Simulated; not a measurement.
# CH6BBrFN: two geometries relaxed

Are the two ends of the reaction (ligand exchange) separate minima, and which lies lower? Each is relaxed from a guess. Meant to form: B1–Br10, H11–N2; to break: B1–N2, H11–Br10. The start is a guess near the saddle point, from which both ends are pulled out.

Method: RHF/def2-SVP.

### 1 The system as given

Bond lengths: N2–H3 1.060 Å, N2–H4 1.060 Å, B1–C5 1.600 Å, C5–H6 1.110 Å, C5–H7 1.110 Å, C5–H8 1.110 Å, B1–F9 1.320 Å, B1–Br10 2.340 Å, N2–H11 1.146 Å, Br10–H11 1.520 Å. Angles: H3–N2–H4 120.0°, H3–N2–H11 100.6°, H4–N2–H11 84.0°, B1–C5–H6 109.5°, B1–C5–H7 109.5°, B1–C5–H8 109.5°, H6–C5–H7 109.4°, H6–C5–H8 109.4°, H7–C5–H8 109.4°, C5–B1–F9 120.0°, C5–B1–Br10 105.4°, F9–B1–Br10 92.8°, B1–Br10–H11 63.2°, N2–H11–Br10 139.8°.

Coordinates:

```xyz
11

B     0.0000    0.0000    0.0000
N     0.0000    0.0000    1.9000
H    -0.8770   -0.2713    2.4300
H     0.8770    0.2713    2.4300
C     1.3856    0.0000   -0.8000
H     1.7152   -1.0462   -0.9702
H     1.2491    0.5080   -1.7774
H     2.1552    0.5381   -0.2082
F    -1.1431    0.0000   -0.6600
Br   -0.2927    2.2013    0.7379
H    -0.1505    1.1322    1.8085
```

### 2 Pulling towards end A

Springs on the bonds that form and break draw the guess towards this end; the thresholds are loose.

input.yaml reads:

```yaml
crystal:
  periodic: [false, false, false]
  atoms:
    - { symbol: B, position_ang: [0.0, 0.0, 0.0] }
    - { symbol: "N", position_ang: [0.0, 0.0, 1.9] }
    - { symbol: H, position_ang: [-0.877, -0.2713, 2.43] }
    - { symbol: H, position_ang: [0.877, 0.2713, 2.43] }
    - { symbol: C, position_ang: [1.3856, 0.0, -0.8] }
    - { symbol: H, position_ang: [1.7152, -1.0462, -0.9702] }
    - { symbol: H, position_ang: [1.2491, 0.508, -1.7774] }
    - { symbol: H, position_ang: [2.1552, 0.5381, -0.2082] }
    - { symbol: F, position_ang: [-1.1431, 0.0, -0.66] }
    - { symbol: Br, position_ang: [-0.2927, 2.2013, 0.7379] }
    - { symbol: H, position_ang: [-0.1505, 1.1322, 1.8085] }
basis:
  gaussian: { orbitals: def2-SVP }
hamiltonian:
  xc: hf
relax:
  f_tol: 0.15
  max_steps: 25
  restrain:
    - { distance: [0, 9], at: 3.24, k: 30.0 }
    - { distance: [10, 1], at: 2.26, k: 30.0 }
    - { distance: [0, 1], at: 1.55, k: 30.0 }
    - { distance: [10, 9], at: 1.55, k: 30.0 }
```

Command:

```sh
dft run input.yaml --threads 2 --pin off --max-ram 3072MiB --backend cpu --events-out ev --progress --plain --runs-dir out
```

The program printed, cut to the lines that bear on the results:

```text
Warning: RAYON_NUM_THREADS=2 ignored (pool sized by the plan → 2); use --threads N
[...]
Functional definition: HF
[...]
1294 factors; integrals over basis functions are off by at most 4.5e-4 eV
[...]
mean field -75969.97674561 eV, -2791.8451511013 hartree, gradient 2.9e-5 eV, S^2 0.000000; 0 other end points of the search recorded, 0 dependent functions left out
[...]
reference -75969.97674561 eV, -2791.8451511013 hartree; 34, 34 occupied and 84, 84 virtual orbitals, 1294 factors
relax step   1: F+E_penalty+E_count = -75969.97674561 eV  Δ(F+E_penalty+E_count) = +0.000e0 eV  max|allowed force component| = 6.501e0 eV/Å  E_restraint = 32.62063904 eV  max|allowed force component, restraints' pulls added| = 3.397e1 eV/Å  Δτ_max = 0.0000 Å  (37 SCF iters, accepted)
[...]
relax step   3: F+E_penalty+E_count = -75971.22262192 eV  Δ(F+E_penalty+E_count) = -6.130e-1 eV  max|allowed force component| = 2.666e0 eV/Å  E_restraint = 5.60330289 eV  max|allowed force component, restraints' pulls added| = 1.491e1 eV/Å  Δτ_max = 0.1949 Å  (41 SCF iters, accepted)
[...]
relax step   5: F+E_penalty+E_count = -75973.36209410 eV  Δ(F+E_penalty+E_count) = -1.232e0 eV  max|allowed force component| = 1.950e0 eV/Å  E_restraint = 0.13726763 eV  max|allowed force component, restraints' pulls added| = 1.798e0 eV/Å  Δτ_max = 0.1945 Å  (35 SCF iters, accepted)
[...]
  distance B 0 - Br 9 = 3.2543 Å
  distance H 10 - N 1 = 2.2592 Å
  distance B 0 - N 1 = 1.4773 Å
  distance H 10 - Br 9 = 1.4892 Å
1294 factors; integrals over basis functions are off by at most 7.2e-4 eV
[...]
mean field -75973.84018249 eV, -2791.9871297882 hartree, gradient 2.4e-5 eV, S^2 0.000000; 1 other end points of the search recorded, 0 dependent functions left out
[...]
reference -75973.84018249 eV, -2791.9871297882 hartree; 34, 34 occupied and 84, 84 virtual orbitals, 1294 factors
Total energy: -75973.84018249 eV, -2791.9871297882 hartree
Atom 0 at     0.054828    -0.162706     0.223493 Å, force     0.079555    -0.584466     2.045306 eV/Å
Atom 1 at     0.072002    -0.278555     1.696097 Å, force    -0.032600     0.189604    -2.154936 eV/Å
Atom 2 at    -0.737969    -0.607707     2.183995 Å, force     0.022928    -0.005682    -0.002038 eV/Å
Atom 3 at     0.929235    -0.405844     2.194040 Å, force    -0.029283     0.000458     0.006822 eV/Å
Atom 4 at     1.354119     0.001075    -0.650407 Å, force    -0.078537     0.035315    -0.000385 eV/Å
Atom 5 at     1.693066    -0.993166    -0.959217 Å, force     0.012572    -0.009155    -0.019089 eV/Å
Atom 6 at     1.149682     0.575120    -1.555836 Å, force     0.007895    -0.024830     0.028185 eV/Å
Atom 7 at     2.170754     0.479691    -0.110276 Å, force     0.036563    -0.005900     0.017471 eV/Å
Atom 8 at    -1.135876    -0.269841    -0.352664 Å, force     0.029063    -0.001300     0.035715 eV/Å
Atom 9 at    -0.354625     3.043099     0.605285 Å, force     0.032777    -0.908307     1.279332 eV/Å
Atom 10 at    -0.276414     1.952232     1.616090 Å, force    -0.080934     1.314264    -1.236383 eV/Å
Dipole moment:     0.309099    -0.374068     0.435656 e Å
```

Wall time 23 s (2 threads of Intel Xeon at 2.60GHz (Ice Lake), shared host); peak memory 0.29 GiB.

The steps of the relaxation:

```csv
step,energy from step 1 (eV),largest force component (eV/Å)
1,0.0000,6.5015
2,-0.6328,2.8287
3,-1.2459,2.6659
4,-2.1529,2.7476
5,-3.3853,1.9504
6,-3.7056,1.6344
7,-3.7766,1.9282
8,-3.8394,1.8648
9,-3.8610,2.2074
10,-3.8634,2.1549
```

Step 1 is the start. Energies and forces in the table leave out the springs, which the log lists apart; the run stops on the force with the springs' pull added.

After: Bond lengths: B1–N2 1.477 Å, N2–H3 1.001 Å, N2–H4 0.999 Å, B1–C5 1.574 Å, C5–H6 1.095 Å, C5–H7 1.091 Å, C5–H8 1.090 Å, B1–F9 1.327 Å, Br10–H11 1.489 Å. Angles: B1–N2–H3 120.1°, B1–N2–H4 121.1°, H3–N2–H4 114.2°, N2–B1–C5 123.5°, N2–B1–F9 115.9°, C5–B1–F9 120.5°, B1–C5–H6 108.5°, B1–C5–H7 111.1°, B1–C5–H8 112.9°, H6–C5–H7 107.6°, H6–C5–H8 107.9°, H7–C5–H8 108.7°.

Pairs that crossed the distance rule for bonds on the way: came closer B1–N2; moved apart B1–Br10, N2–H11.

### 3 A restrained relaxation towards end B

Springs on the bonds that form and break draw the guess towards this end; the thresholds are loose.

input.yaml, as its differences from that of step 2:

```diff
@@ -22,5 +22,7 @@
   restrain:
-    - { distance: [0, 9], at: 3.24, k: 30.0 }
-    - { distance: [10, 1], at: 2.26, k: 30.0 }
-    - { distance: [0, 1], at: 1.55, k: 30.0 }
-    - { distance: [10, 9], at: 1.55, k: 30.0 }
+    - { distance: [0, 9], at: 2.04, k: 30.0 }
+    - { distance: [10, 1], at: 1.06, k: 30.0 }
+    - { distance: [0, 1], at: 2.75, k: 30.0 }
+    - { distance: [10, 9], at: 2.75, k: 30.0 }
+output:
+  orbitals: {}
```

Command:

```sh
dft run input.yaml --threads 2 --pin off --max-ram 3072MiB --backend cpu --events-out ev --progress --plain --runs-dir out
```

The program printed:

```text
Warning: RAYON_NUM_THREADS=2 ignored (pool sized by the plan → 2); use --threads N
The last accepted step is kept in <dir> (removed where the run ends without a failure and the disk answers)
Engine: dft, x86_64-unknown-linux-gnu
[... 1 set-up line as earlier in the session ...]
  exchange = exact_x
  correlation = 0
1294 factors; integrals over basis functions are off by at most 4.5e-4 eV
mean field evaluation 1: about -75966.7581 eV, gradient 3.6e1 eV
mean field evaluation 2: about -75966.8934 eV, gradient 3.6e1 eV
mean field evaluation 4: about -75969.9274 eV, gradient 3.5e0 eV
mean field evaluation 8: about -75969.9767 eV, gradient 6.6e-2 eV
mean field -75969.97674561 eV, -2791.8451511013 hartree, gradient 2.9e-5 eV, S^2 0.000000; 0 other end points of the search recorded, 0 dependent functions left out
the calculation of the forces begins
reference -75969.97674561 eV, -2791.8451511013 hartree; 34, 34 occupied and 84, 84 virtual orbitals, 1294 factors
relax step   1: F+E_penalty+E_count = -75969.97674561 eV  Δ(F+E_penalty+E_count) = +0.000e0 eV  max|allowed force component| = 6.501e0 eV/Å  E_restraint = 35.00441571 eV  max|allowed force component, restraints' pulls added| = 3.241e1 eV/Å  Δτ_max = 0.0000 Å  (37 SCF iters, accepted)
  distance B 0 - Br 9 = 2.3401 Å
  distance H 10 - N 1 = 1.1458 Å
  distance B 0 - N 1 = 1.9000 Å
  distance H 10 - Br 9 = 1.5197 Å
these checks for a lower state are left out or cut short: starts, cluster_reference, orbital_swaps, neighbouring_geometries, increment
1294 factors; integrals over basis functions are off by at most 3.9e-4 eV
mean field evaluation 16: about -75971.1864 eV, gradient 8.3e-3 eV
mean field -75971.18637533 eV, -2791.8896041738 hartree, gradient 8.6e-5 eV, S^2 0.000000; 0 other end points of the search recorded, 0 dependent functions left out
the calculation of the forces begins
reference -75971.18637533 eV, -2791.8896041738 hartree; 34, 34 occupied and 84, 84 virtual orbitals, 1294 factors
relax step   2: F+E_penalty+E_count = -75971.18637533 eV  Δ(F+E_penalty+E_count) = -1.210e0 eV  max|allowed force component| = 3.231e0 eV/Å  E_restraint = 18.84118002 eV  max|allowed force component, restraints' pulls added| = 2.292e1 eV/Å  Δτ_max = 0.1948 Å  (34 SCF iters, accepted)
  distance B 0 - Br 9 = 2.3272 Å
  distance H 10 - N 1 = 1.0612 Å
  distance B 0 - N 1 = 2.1079 Å
  distance H 10 - Br 9 = 1.8775 Å
these checks for a lower state are left out or cut short: starts, cluster_reference, orbital_swaps, neighbouring_geometries, increment
1294 factors; integrals over basis functions are off by at most 5.6e-4 eV
mean field -75971.54504221 eV, -2791.9027849385 hartree, gradient 6.8e-5 eV, S^2 0.000000; 0 other end points of the search recorded, 0 dependent functions left out
the calculation of the forces begins
reference -75971.54504221 eV, -2791.9027849385 hartree; 34, 34 occupied and 84, 84 virtual orbitals, 1294 factors
relax step   3: F+E_penalty+E_count = -75971.54504221 eV  Δ(F+E_penalty+E_count) = -3.587e-1 eV  max|allowed force component| = 3.432e0 eV/Å  E_restraint = 7.04937565 eV  max|allowed force component, restraints' pulls added| = 1.396e1 eV/Å  Δτ_max = 0.1949 Å  (32 SCF iters, accepted)
  distance B 0 - Br 9 = 2.2311 Å
  distance H 10 - N 1 = 0.9580 Å
  distance B 0 - N 1 = 2.3482 Å
  distance H 10 - Br 9 = 2.2386 Å
these checks for a lower state are left out or cut short: starts, cluster_reference, orbital_swaps, neighbouring_geometries, increment
1294 factors; integrals over basis functions are off by at most 6.4e-4 eV
mean field evaluation 32: about -75972.0555 eV, gradient 1.7e-5 eV
mean field -75972.05553310 eV, -2791.9215451325 hartree, gradient 6.4e-5 eV, S^2 0.000000; 0 other end points of the search recorded, 0 dependent functions left out
the calculation of the forces begins
reference -75972.05553310 eV, -2791.9215451325 hartree; 34, 34 occupied and 84, 84 virtual orbitals, 1294 factors
relax step   4: F+E_penalty+E_count = -75972.05553310 eV  Δ(F+E_penalty+E_count) = -5.105e-1 eV  max|allowed force component| = 3.271e0 eV/Å  E_restraint = 1.41247962 eV  max|allowed force component, restraints' pulls added| = 6.616e0 eV/Å  Δτ_max = 0.1949 Å  (32 SCF iters, accepted)
  distance B 0 - Br 9 = 2.1079 Å
  distance H 10 - N 1 = 1.0018 Å
  distance B 0 - N 1 = 2.5723 Å
  distance H 10 - Br 9 = 2.5164 Å
these checks for a lower state are left out or cut short: starts, cluster_reference, orbital_swaps, neighbouring_geometries, increment
1294 factors; integrals over basis functions are off by at most 5.6e-4 eV
mean field -75973.08487477 eV, -2791.9593727414 hartree, gradient 5.6e-5 eV, S^2 0.000000; 0 other end points of the search recorded, 0 dependent functions left out
the calculation of the forces begins
reference -75973.08487477 eV, -2791.9593727414 hartree; 34, 34 occupied and 84, 84 virtual orbitals, 1294 factors
relax step   5: F+E_penalty+E_count = -75973.08487477 eV  Δ(F+E_penalty+E_count) = -1.029e0 eV  max|allowed force component| = 2.337e0 eV/Å  E_restraint = 0.03848292 eV  max|allowed force component, restraints' pulls added| = 2.337e0 eV/Å  Δτ_max = 0.1941 Å  (32 SCF iters, accepted)
  distance B 0 - Br 9 = 2.0146 Å
  distance H 10 - N 1 = 1.0233 Å
  distance B 0 - N 1 = 2.7274 Å
  distance H 10 - Br 9 = 2.7580 Å
these checks for a lower state are left out or cut short: starts, cluster_reference, orbital_swaps, neighbouring_geometries, increment
1294 factors; integrals over basis functions are off by at most 5.6e-4 eV
mean field -75973.35756286 eV, -2791.9693938438 hartree, gradient 6.8e-5 eV, S^2 0.000000; 0 other end points of the search recorded, 0 dependent functions left out
the calculation of the forces begins
reference -75973.35756286 eV, -2791.9693938438 hartree; 34, 34 occupied and 84, 84 virtual orbitals, 1294 factors
relax step   6: F+E_penalty+E_count = -75973.35756286 eV  Δ(F+E_penalty+E_count) = -2.727e-1 eV  max|allowed force component| = 4.886e0 eV/Å  E_restraint = 0.03385398 eV  max|allowed force component, restraints' pulls added| = 5.032e0 eV/Å  Δτ_max = 0.1987 Å  (34 SCF iters, accepted)
  distance B 0 - Br 9 = 2.0061 Å
  distance H 10 - N 1 = 1.0404 Å
  distance B 0 - N 1 = 2.7535 Å
  distance H 10 - Br 9 = 2.7766 Å
these checks for a lower state are left out or cut short: starts, cluster_reference, orbital_swaps, neighbouring_geometries, increment
1294 factors; integrals over basis functions are off by at most 5.5e-4 eV
mean field -75973.58737081 eV, -2791.9778391302 hartree, gradient 6.0e-5 eV, S^2 0.000000; 0 other end points of the search recorded, 0 dependent functions left out
the calculation of the forces begins
reference -75973.58737081 eV, -2791.9778391302 hartree; 34, 34 occupied and 84, 84 virtual orbitals, 1294 factors
relax step   7: F+E_penalty+E_count = -75973.58737081 eV  Δ(F+E_penalty+E_count) = -2.298e-1 eV  max|allowed force component| = 1.836e0 eV/Å  E_restraint = 0.02260491 eV  max|allowed force component, restraints' pulls added| = 1.330e0 eV/Å  Δτ_max = 0.2000 Å  (32 SCF iters, accepted)
  distance B 0 - Br 9 = 2.0149 Å
  distance H 10 - N 1 = 1.0339 Å
  distance B 0 - N 1 = 2.7400 Å
  distance H 10 - Br 9 = 2.7597 Å
these checks for a lower state are left out or cut short: starts, cluster_reference, orbital_swaps, neighbouring_geometries, increment
1294 factors; integrals over basis functions are off by at most 5.5e-4 eV
mean field -75973.66061333 eV, -2791.9805307431 hartree, gradient 7.1e-5 eV, S^2 0.000000; 0 other end points of the search recorded, 0 dependent functions left out
the calculation of the forces begins
reference -75973.66061333 eV, -2791.9805307431 hartree; 34, 34 occupied and 84, 84 virtual orbitals, 1294 factors
relax step   8: F+E_penalty+E_count = -75973.66061333 eV  Δ(F+E_penalty+E_count) = -7.324e-2 eV  max|allowed force component| = 1.034e0 eV/Å  E_restraint = 0.02645404 eV  max|allowed force component, restraints' pulls added| = 2.172e-1 eV/Å  Δτ_max = 0.1999 Å  (31 SCF iters, accepted)
  distance B 0 - Br 9 = 2.0166 Å
  distance H 10 - N 1 = 1.0268 Å
  distance B 0 - N 1 = 2.7436 Å
  distance H 10 - Br 9 = 2.7586 Å
these checks for a lower state are left out or cut short: starts, cluster_reference, orbital_swaps, neighbouring_geometries, increment
1294 factors; integrals over basis functions are off by at most 5.5e-4 eV
mean field evaluation 64: about -75973.6678 eV, gradient 8.4e-1 eV
mean field -75973.66928945 eV, -2791.9808495848 hartree, gradient 7.1e-5 eV, S^2 0.000000; 0 other end points of the search recorded, 0 dependent functions left out
the calculation of the forces begins
reference -75973.66928945 eV, -2791.9808495848 hartree; 34, 34 occupied and 84, 84 virtual orbitals, 1294 factors
relax step   9: F+E_penalty+E_count = -75973.66928945 eV  Δ(F+E_penalty+E_count) = -8.676e-3 eV  max|allowed force component| = 1.056e0 eV/Å  E_restraint = 0.02672186 eV  max|allowed force component, restraints' pulls added| = 8.484e-2 eV/Å  Δτ_max = 0.0571 Å  (33 SCF iters, accepted)
  distance B 0 - Br 9 = 2.0156 Å
  distance H 10 - N 1 = 1.0274 Å
  distance B 0 - N 1 = 2.7424 Å
  distance H 10 - Br 9 = 2.7579 Å
1294 factors; integrals over basis functions are off by at most 5.5e-4 eV
mean field -75973.66928945 eV, -2791.9808495848 hartree, gradient 7.1e-5 eV, S^2 0.000000; 1 other end points of the search recorded, 0 dependent functions left out
the calculation of the forces begins
reference -75973.66928945 eV, -2791.9808495848 hartree; 34, 34 occupied and 84, 84 virtual orbitals, 1294 factors
Total energy: -75973.66928945 eV, -2791.9808495848 hartree
Atom 0 at    -0.061375     0.592391    -0.480003 Å, force    -0.019231     0.658821     0.404086 eV/Å
Atom 1 at     0.034391     0.015740     2.199411 Å, force    -0.276438     0.973779    -0.100391 eV/Å
Atom 2 at    -0.670644    -0.576913     2.603025 Å, force    -0.007023     0.005043    -0.007562 eV/Å
Atom 3 at     0.883449    -0.113331     2.722173 Å, force     0.004107    -0.009608     0.010925 eV/Å
Atom 4 at     1.370034     0.091811    -0.867360 Å, force    -0.044717    -0.006474    -0.002099 eV/Å
Atom 5 at     1.458046    -0.986472    -0.721840 Å, force    -0.018091     0.032619    -0.011631 eV/Å
Atom 6 at     1.529292     0.304555    -1.930072 Å, force    -0.003812    -0.009461     0.000700 eV/Å
Atom 7 at     2.152671     0.602451    -0.309331 Å, force    -0.008908    -0.013167     0.008705 eV/Å
Atom 8 at    -1.145231    -0.106606    -0.677001 Å, force     0.012076    -0.012837     0.005651 eV/Å
Atom 9 at    -0.369580     2.518229     0.028664 Å, force     0.081206    -0.563207    -0.388898 eV/Å
Atom 10 at    -0.262253     0.991545     2.322935 Å, force     0.280829    -1.055507     0.080515 eV/Å
Dipole moment:     0.290269    -0.309762     0.409002 e Å
```

Wall time 21 s (2 threads of Intel Xeon at 2.60GHz (Ice Lake), shared host); peak memory 0.3 GiB.

The steps of the relaxation:

```csv
step,energy from step 1 (eV),largest force component (eV/Å)
1,0.0000,6.5015
2,-1.2096,3.2315
3,-1.5683,3.4318
4,-2.0788,3.2707
5,-3.1081,2.3371
6,-3.3808,4.8864
7,-3.6106,1.8358
8,-3.6839,1.0340
9,-3.6925,1.0555
```

Step 1 is the start. Energies and forces in the table leave out the springs, which the log lists apart; the run stops on the force with the springs' pull added.

After: Bond lengths: N2–H3 1.006 Å, N2–H4 1.005 Å, B1–C5 1.565 Å, C5–H6 1.092 Å, C5–H7 1.095 Å, C5–H8 1.088 Å, B1–F9 1.305 Å, B1–Br10 2.016 Å, N2–H11 1.027 Å. Angles: H3–N2–H4 107.9°, H3–N2–H11 108.0°, H4–N2–H11 107.7°, B1–C5–H6 110.9°, B1–C5–H7 108.1°, B1–C5–H8 112.4°, H6–C5–H7 108.0°, H6–C5–H8 109.7°, H7–C5–H8 107.6°, C5–B1–F9 123.4°, C5–B1–Br10 120.5°, F9–B1–Br10 115.0°.

Pairs that crossed the distance rule for bonds on the way: moved apart Br10–H11.

[end of part 1 of 2]
